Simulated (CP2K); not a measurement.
# GFN1-xTB run of SiH2SeBrCl (SMILES Cl[SiH]([SeH])Br)

What is the vertical electron affinity of SiH2SeBrCl at GFN1-xTB? 

The calculation is run with CP2K 2026.2.

3 further runs of the same task are left out: 1 that didn't finish, 2 set aside as unsound or not needed.

### Step 1. The molecule

SiH2SeBrCl has 6 atoms, charge 0, and is taken as a singlet. As SMILES, `Cl[SiH]([SeH])Br`. Geometry: a rough force-field guess. This is one conformer, not always the lowest.

Bond lengths: Cl1–Si2 2.078 Å, Si2–Se3 2.252 Å, Si2–Br4 2.273 Å, Si2–H5 1.475 Å, Se3–H6 1.532 Å. Angles: Cl1–Si2–Se3 108.5°, Cl1–Si2–Br4 110.0°, Se3–Si2–Br4 108.1°, Cl1–Si2–H5 111.7°, Se3–Si2–H5 109.4°, Br4–Si2–H5 109.0°, Si2–Se3–H6 92.2°.

### Step 2. Energy and forces at GFN1-xTB

Contents of run.inp:

```
&GLOBAL
 PROJECT run
 RUN_TYPE ENERGY_FORCE
 PRINT_LEVEL MEDIUM
&END GLOBAL

&FORCE_EVAL
 METHOD QUICKSTEP
 &DFT
  &QS
   METHOD XTB
   EPS_DEFAULT 1.0E-10
   &XTB
    GFN_TYPE 1
    CHECK_ATOMIC_CHARGES F
   &END XTB
  &END QS
  # no periodic images
  &POISSON
   PERIODIC NONE
   POISSON_SOLVER ANALYTIC
  &END POISSON
  # SCF settings
  &SCF
   SCF_GUESS ATOMIC
   EPS_SCF 1.0E-06
   MAX_SCF 40
   &OT
    MINIMIZER DIIS
    PRECONDITIONER FULL_SINGLE_INVERSE
   &END OT
   &OUTER_SCF
    EPS_SCF 1.0E-06
    MAX_SCF 8
   &END OUTER_SCF
  &END SCF
  &PRINT
   &MOMENTS
    PERIODIC F
    REFERENCE COM
    MAX_MOMENT 1
   &END MOMENTS
   &MO_CUBES
    NLUMO 5
    NHOMO -1
    WRITE_CUBE F
   &END MO_CUBES
   &HIRSHFELD OFF
   &END HIRSHFELD
  &END PRINT
 &END DFT
 &SUBSYS
  &CELL
   ABC 13.2 13.4 13.4
   PERIODIC NONE
  &END CELL
  &COORD
   Cl    -1.717900    -0.964900     0.813300
   Si    -0.210400    -0.205700    -0.398100
   Se     1.479700     0.494200     0.915800
   Br     0.587700    -1.839000    -1.763000
   H     -0.687200     0.919800    -1.223000
   H      0.590100     1.531500     1.608900
  &END COORD
  &TOPOLOGY
   &CENTER_COORDINATES
   &END CENTER_COORDINATES
  &END TOPOLOGY
 &END SUBSYS
 &PRINT
  &FORCES ON
  &END FORCES
 &END PRINT
&END FORCE_EVAL
```

On the command line:

```bash
OMP_NUM_THREADS=1 cp2k.psmp run.inp > run.out
```

What it wrote:

```text
CP2K| version string:                                       CP2K version 2026.2
[...]
 GLOBAL| Method name                                                        CP2K
[...]
 GLOBAL| Run type                                                   ENERGY_FORCE
[...]
                             - Atoms:                                          6
[...]
                             - Spherical basis functions:                     40
[...]
 Number of electrons:                                                         26
[...]
     1 OT DIIS     0.80E-01    0.0     0.02653529       -14.5687812732 -1.46E+01
[...]
    12 OT DIIS     0.80E-01    0.0     0.00000070       -14.5804641141 -1.01E-10
  *** SCF run converged in    12 steps ***
[...]
 TB_DIPOLE| Moment [Debye]          0.76985212       1.17295453       0.17346604
 TB_DIPOLE| Derivative [a.u.]       0.00000000       0.00000000       0.00000000
[...]
 ENERGY| Total FORCE_EVAL ( QS ) energy [hartree]            -14.580464114079454
 FORCES| Atomic forces [hartree/bohr]
 FORCES|   Atom     x               y               z               |f|
 FORCES|      1  8.25027281E-03  7.18845155E-03 -1.43047925E-02   1.80102173E-02
 FORCES|      2  2.57964520E-03 -1.92130948E-03  1.06181212E-02   1.10946157E-02
 FORCES|      3 -1.94709686E-02  1.58534928E-02  5.53451517E-03   2.57115287E-02
 FORCES|      4 -4.94093350E-03  9.01379740E-03  6.30174191E-03   1.20570858E-02
 FORCES|      5 -2.22265414E-03 -1.10421981E-02  3.69165478E-03   1.18532125E-02
 FORCES|      6  1.58046383E-02 -1.90922341E-02 -1.18412406E-02   2.74684359E-02
 FORCES| Sum     1.04083409E-17  8.67361738E-17 -5.89805982E-17
 FORCES| Total atomic force                                       1.05404973E-16
[...]
```

Run time: 1.5 s. Hardware: 1 thread of Intel Xeon Platinum 8488C (Sapphire Rapids), shared host; peak memory 0.2 GiB.

### Step 3. The doublet anion, same level

Contents of gas.inp:

```
&GLOBAL
   PROJECT_NAME gas
   RUN_TYPE ENERGY_FORCE
   PRINT_LEVEL MEDIUM
&END
&FORCE_EVAL
   METHOD QUICKSTEP
   &DFT
      CHARGE -1
      MULTIPLICITY 2
      LSD T
      # Quickstep
      &QS
         METHOD XTB
         EPS_DEFAULT 1.0E-10
         &XTB
            GFN_TYPE 1
            CHECK_ATOMIC_CHARGES F
         &END
      &END
      # cluster boundary conditions
      &POISSON
         PERIODIC NONE
         POISSON_SOLVER ANALYTIC
      &END
      &SCF
         SCF_GUESS ATOMIC
         EPS_SCF 1.0E-06
         MAX_SCF 40
         &OT ON
            MINIMIZER CG
            PRECONDITIONER FULL_SINGLE_INVERSE
         &END
         &OUTER_SCF
            EPS_SCF 1.0E-06
            MAX_SCF 10
         &END
      &END
      # extra output
      &PRINT
         &MOMENTS
            PERIODIC F
            REFERENCE COM
            MAX_MOMENT 1
         &END
         &MO_CUBES
            NLUMO 5
            NHOMO -1
            WRITE_CUBE F
         &END
         &HIRSHFELD OFF
         &END
      &END
   &END
   &SUBSYS
      # box in angstrom
      &CELL
         ABC [angstrom] 13.2 13.4 13.4
         PERIODIC NONE
      &END
      &COORD
         Cl    -1.717900    -0.964900     0.813300
         Si    -0.210400    -0.205700    -0.398100
         Se     1.479700     0.494200     0.915800
         Br     0.587700    -1.839000    -1.763000
         H     -0.687200     0.919800    -1.223000
         H      0.590100     1.531500     1.608900
      &END
      &TOPOLOGY
         &CENTER_COORDINATES
         &END
      &END
   &END
   &PRINT
      &FORCES ON
      &END
   &END
&END
```

On the command line:

```bash
OMP_NUM_THREADS=1 cp2k.psmp -i gas.inp > gas.out 2>&1
```

What it wrote:

```text
CP2K| version string:                                       CP2K version 2026.2
[...]
 GLOBAL| Method name                                                        CP2K
[...]
 GLOBAL| Run type                                                   ENERGY_FORCE
[...]
                             - Atoms:                                          6
[...]
                             - Spherical basis functions:                     40
[...]
 Number of electrons:                                                         14
[...]
     1 OT CG       0.80E-01    0.0     0.03795980       -14.5677206525 -1.46E+01
[...]
     1 OT CG       0.80E-01    0.0     0.00000083       -14.6700271242 -1.57E-10
  *** SCF run converged in     1 steps ***
[...]
 TB_DIPOLE| Moment [Debye]          3.16109322      -0.89129153      -0.74519305
 TB_DIPOLE| Derivative [a.u.]       0.00000000       0.00000000       0.00000000
[...]
 ENERGY| Total FORCE_EVAL ( QS ) energy [hartree]            -14.670027124229319
 FORCES| Atomic forces [hartree/bohr]
 FORCES|   Atom     x               y               z               |f|
 FORCES|      1 -1.27788809E-02 -7.26089388E-03  8.88631462E-05   1.46979003E-02
 FORCES|      2  2.62308448E-02  4.24088994E-02  1.40612657E-02   5.18101453E-02
 FORCES|      3 -2.51365795E-02 -3.83703841E-03 -1.55758066E-02   2.98190584E-02
 FORCES|      4  6.51885209E-03 -3.21715264E-02 -2.22596298E-02   3.96609841E-02
 FORCES|      5 -4.19621460E-03 -1.05925951E-02  7.74208298E-03   1.37750186E-02
 FORCES|      6  9.36197812E-03  1.14531544E-02  1.59432247E-02   2.17487423E-02
 FORCES| Sum     9.88792381E-17  2.08166817E-17 -2.77555756E-17
 FORCES| Total atomic force                                       1.04789360E-16
[...]
```

Run time: 2.3 s. Hardware: 1 thread of Intel Xeon Platinum 8488C (Sapphire Rapids), shared host; peak memory 0.19 GiB.

### Step 4. Results

Level: GFN1-xTB.

| quantity | value |
| --- | --- |
| singlet SiH2SeBrCl: total energy | -14.58046 Eh |
| singlet SiH2SeBrCl: dipole moment (from atomic charges alone) | 1.41 D |
| singlet SiH2SeBrCl: HOMO energy | -10.78 eV |
| singlet SiH2SeBrCl: dispersion energy | -8.28 kJ/mol |
| singlet SiH2SeBrCl: largest force on an atom | 1.412 eV/Å |
| doublet anion: total energy | -14.67003 Eh |
| doublet anion: HOMO energy (highest over α and β) | 0.30 eV |
| doublet anion: dispersion energy | -8.28 kJ/mol |
| doublet anion: largest force on an atom | 2.664 eV/Å |
| vertical electron affinity (to the doublet anion) | 2.437 eV |

In words: The largest force (singlet SiH2SeBrCl) is 1.41 eV/Å: the shape isn't a stationary point for this species at this level. A minimal valence basis can't be trusted even for the sign of an electron affinity. xTB total energies overstate such differences by several eV unless an empirical shift is taken off; none is applied here. The dipole (singlet SiH2SeBrCl) comes from point charges on the atoms alone, without atomic dipoles, so it is partial. The HOMO (doublet anion) lies at positive energy, 0.30 eV: the electron is unbound at this level or held by a compact basis; values depend on the basis.
